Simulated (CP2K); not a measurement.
**GFN2-xTB run of GaSnH5 (SMILES [GaH2][SnH3])**

What is the energy difference between two shapes of GaSnH5 at GFN2-xTB? 

Program for the calculation: CP2K 2026.2.

2 further runs of the same task are left out: 1 that didn't finish, 1 set aside as unsound or not needed.

## (1) The system as given

The species is GaSnH5 (7 atoms), meant as a singlet with charge 0. SMILES: `[GaH2][SnH3]`. The shape comes from GFN2-xTB, which is rough for such elements, and wasn't checked as a minimum.

Bond lengths: Ga1–Sn2 2.605 Å, Ga1–H3 1.585 Å, Ga1–H4 1.587 Å, Sn2–H5 1.682 Å, Sn2–H6 1.683 Å, Sn2–H7 1.685 Å. Angles: Ga1–Sn2–H5 114.5°, Ga1–Sn2–H6 116.9°, Ga1–Sn2–H7 117.9°, Sn2–Ga1–H3 123.9°, Sn2–Ga1–H4 122.0°, H5–Sn2–H6 101.7°, H5–Sn2–H7 101.7°, H6–Sn2–H7 101.7°, H3–Ga1–H4 114.1°.

## (2) Energy and forces at GFN2-xTB

The input, molecule.inp:

```
&GLOBAL
 PROJECT molecule
 RUN_TYPE ENERGY_FORCE
 PRINT_LEVEL MEDIUM
&END

&FORCE_EVAL
 METHOD Quickstep
 &DFT
  # Quickstep
  &QS
   METHOD XTB
   EPS_DEFAULT 1.0E-10
   &XTB
    GFN_TYPE TBLITE
    &TBLITE
     METHOD GFN2
    &END
    CHECK_ATOMIC_CHARGES F
   &END
  &END
  &POISSON
   PERIODIC NONE
   POISSON_SOLVER ANALYTIC
  &END
  # self-consistent field
  &SCF
   SCF_GUESS ATOMIC
   EPS_SCF 1.0E-07
   MAX_SCF 150
   ADDED_MOS 8
   &DIAGONALIZATION
    ALGORITHM STANDARD
   &END
   &MIXING
    METHOD DIRECT_P_MIXING
    ALPHA 0.4
   &END
   &SMEAR ON
    METHOD FERMI_DIRAC
    ELECTRONIC_TEMPERATURE [K] 300
   &END
  &END
  # extra output
  &PRINT
   &MOMENTS
    PERIODIC F
    REFERENCE COM
    MAX_MOMENT 1
   &END
   &MO ON
    ENERGIES T
    OCCUPATION_NUMBERS T
    NDIGITS 6
    &EACH
     QS_SCF 0
    &END
    ADD_LAST NUMERIC
   &END
   &HIRSHFELD OFF
   &END
  &END
 &END
 # atoms, cell and kinds
 &SUBSYS
  # box in angstrom
  &CELL
   ABC 18.8 20.4 18.9
   PERIODIC NONE
  &END
  &COORD
   UNIT bohr
   Ga    -0.7911905    -2.8395403     0.1866294
   Sn     0.5554472     1.8869104    -0.0848676
   H     -0.8834281    -4.4057831     2.7378730
   H     -1.6108592    -4.4018902    -2.2374735
   H     -0.3571771     3.3653566    -2.7473783
   H     -0.5802404     3.8376180     2.1554027
   H      3.6674293     2.5573286    -0.0102234
  &END
  &TOPOLOGY
   &CENTER_COORDINATES
   &END
  &END
 &END
 # extra output
 &PRINT
  &FORCES ON
  &END
 &END
&END
```

The run is started by

```bash
$ OMP_NUM_THREADS=1 cp2k.psmp molecule.inp > molecule.out
```

Output:

```text
CP2K| version string:                                       CP2K version 2026.2
[...]
 GLOBAL| Method name                                                        CP2K
[...]
 GLOBAL| Run type                                                   ENERGY_FORCE
[...]
                             - Atoms:                                          7
[...]
                             - Spherical basis functions:                     23
[...]
 Number of electrons:                                                         12
[...]
  *** SCF run converged in    15 steps ***
[...]
  Fermi energy:                                                -0.28675849919420
[...]
 TB_DIPOLE| Moment [Debye]          0.15658688       0.50662782       0.00282547
 TB_DIPOLE| Derivative [a.u.]       0.00000000       0.00000000       0.00000000
[...]
 ENERGY| Total FORCE_EVAL ( QS ) energy [hartree]             -5.803362403931641
 FORCES| Atomic forces [hartree/bohr]
 FORCES|   Atom     x               y               z               |f|
 FORCES|      1 -1.20898566E-04 -2.26473879E-04 -2.65058589E-04   3.69002624E-04
 FORCES|      2  2.40228955E-04 -2.60456335E-05  3.70059182E-05   2.44454012E-04
 FORCES|      3  2.53124438E-05  9.74319971E-05 -1.17043096E-04   1.54378756E-04
 FORCES|      4  8.31594915E-05  1.24544732E-04  3.41377350E-04   3.72780615E-04
 FORCES|      5 -6.70966279E-05  4.90062869E-05 -2.32093099E-04   2.46517302E-04
 FORCES|      6 -7.35759041E-05  4.82086378E-05  2.03534253E-04   2.21728840E-04
 FORCES|      7 -8.71297922E-05 -6.66721416E-05  3.22772632E-05   1.14361693E-04
 FORCES| Sum     2.77691281E-17  1.68864488E-17 -1.46367293E-18
 FORCES| Total atomic force                                       3.25333517E-17
[...]
```

Run time: 0.85 s. Hardware: 1 thread of Intel Xeon 6975P-C (Granite Rapids), shared host; peak memory 0.19 GiB.

## (3) The distorted shape, same level

The input, mol.inp:

```
&global
  project_name mol
  run_type ENERGY_FORCE
  print_level MEDIUM
&end global

&force_eval
  method QS
  &dft
    &qs
      method XTB
      eps_default 1.0E-10
      &xtb
        gfn_type TBLITE
        &tblite
          method GFN2
        &end tblite
        check_atomic_charges F
      &end xtb
    &end qs
    &poisson
      periodic NONE
      poisson_solver ANALYTIC
    &end poisson
    &scf
      scf_guess ATOMIC
      eps_scf 1.0E-07
      max_scf 150
      added_mos 8
      &diagonalization
        algorithm STANDARD
      &end diagonalization
      &mixing
        method DIRECT_P_MIXING
        alpha 0.4
      &end mixing
      &smear ON
        method FERMI_DIRAC
        electronic_temperature [K] 300
      &end smear
    &end scf
    &print
      &moments
        periodic F
        reference COM
        max_moment 1
      &end moments
      &mo ON
        energies T
        occupation_numbers T
        ndigits 6
        &each
          qs_scf 0
        &end each
        add_last NUMERIC
      &end mo
      &hirshfeld OFF
      &end hirshfeld
    &end print
  &end dft
  &subsys
    &cell
      abc 18.8 20.4 18.9
      periodic NONE
    &end cell
    &coord
      UNIT bohr
      Ga    -0.7220152    -2.8583317     0.1842653
      Sn     0.6324857     1.9067752    -0.1088010
      H     -0.9002221    -4.4340194     2.6977673
      H     -1.6216779    -4.4612692    -2.2521378
      H     -0.2936748     3.3315021    -2.7960180
      H     -0.5740138     3.8334247     2.1995694
      H      3.6686255     2.6205890     0.0085907
    &end coord
    &topology
      &center_coordinates
      &end center_coordinates
    &end topology
  &end subsys
  &print
    &forces ON
    &end forces
  &end print
&end force_eval
```

The run is started by

```bash
$ OMP_NUM_THREADS=1 cp2k.psmp -i mol.inp -o mol.out
```

Output:

```text
CP2K| version string:                                       CP2K version 2026.2
[...]
 GLOBAL| Method name                                                        CP2K
[...]
 GLOBAL| Run type                                                   ENERGY_FORCE
[...]
                             - Atoms:                                          7
[...]
                             - Spherical basis functions:                     23
[...]
 Number of electrons:                                                         12
[...]
  *** SCF run converged in    15 steps ***
[...]
  Fermi energy:                                                -0.28904152444734
[...]
 TB_DIPOLE| Moment [Debye]          0.32260875       0.58212899       0.01642540
 TB_DIPOLE| Derivative [a.u.]       0.00000000       0.00000000       0.00000000
[...]
 ENERGY| Total FORCE_EVAL ( QS ) energy [hartree]             -5.802664827490937
 FORCES| Atomic forces [hartree/bohr]
 FORCES|   Atom     x               y               z               |f|
 FORCES|      1 -1.49994254E-03  5.01513439E-04 -5.44398792E-03   5.66906939E-03
 FORCES|      2 -9.61733847E-03 -1.97458590E-03  4.31316727E-03   1.07236002E-02
 FORCES|      3  4.57368876E-04 -7.34696822E-04  2.35762799E-03   2.51144887E-03
 FORCES|      4  1.71865992E-03  2.77342973E-03  2.98745775E-03   4.42386801E-03
 FORCES|      5 -1.40960028E-04  7.50549502E-04  2.06944668E-04   7.91214497E-04
 FORCES|      6  1.73629409E-03 -2.87253644E-03 -4.47799060E-03   5.59630079E-03
 FORCES|      7  7.34591815E-03  1.55632649E-03  5.67808382E-05   7.50918702E-03
 FORCES| Sum    -3.46944695E-17 -1.40946282E-17 -4.07931067E-18
 FORCES| Total atomic force                                       3.76696899E-17
[...]
```

Run time: 0.85 s. Hardware: 1 thread of Intel Xeon 6975P-C (Granite Rapids), shared host; peak memory 0.19 GiB.

## (4) Outcome

At GFN2-xTB:

| quantity | value |
| --- | --- |
| first shape: total energy | -5.80336 Eh |
| first shape: dipole moment (from atomic charges alone) | 0.53 D |
| first shape: HOMO energy | -11.11 eV |
| first shape: LUMO energy | -6.89 eV |
| first shape: HOMO–LUMO gap | 4.22 eV |
| first shape: largest force on an atom | 0.019 eV/Å |
| distorted shape: total energy | -5.80266 Eh |
| distorted shape: dipole moment (from atomic charges alone) | 0.67 D |
| distorted shape: HOMO energy | -11.09 eV |
| distorted shape: LUMO energy | -6.95 eV |
| distorted shape: HOMO–LUMO gap | 4.14 eV |
| distorted shape: largest force on an atom | 0.551 eV/Å |
| energy change with the atoms displaced | 0.019 eV |

In words: With the atoms displaced the energy rises by 0.02 eV (1.8 kJ/mol). The dipole (first shape) comes from point charges on the atoms alone, without atomic dipoles, so it is partial. The dipole (distorted shape) comes from point charges on the atoms alone, without atomic dipoles, so it is partial.
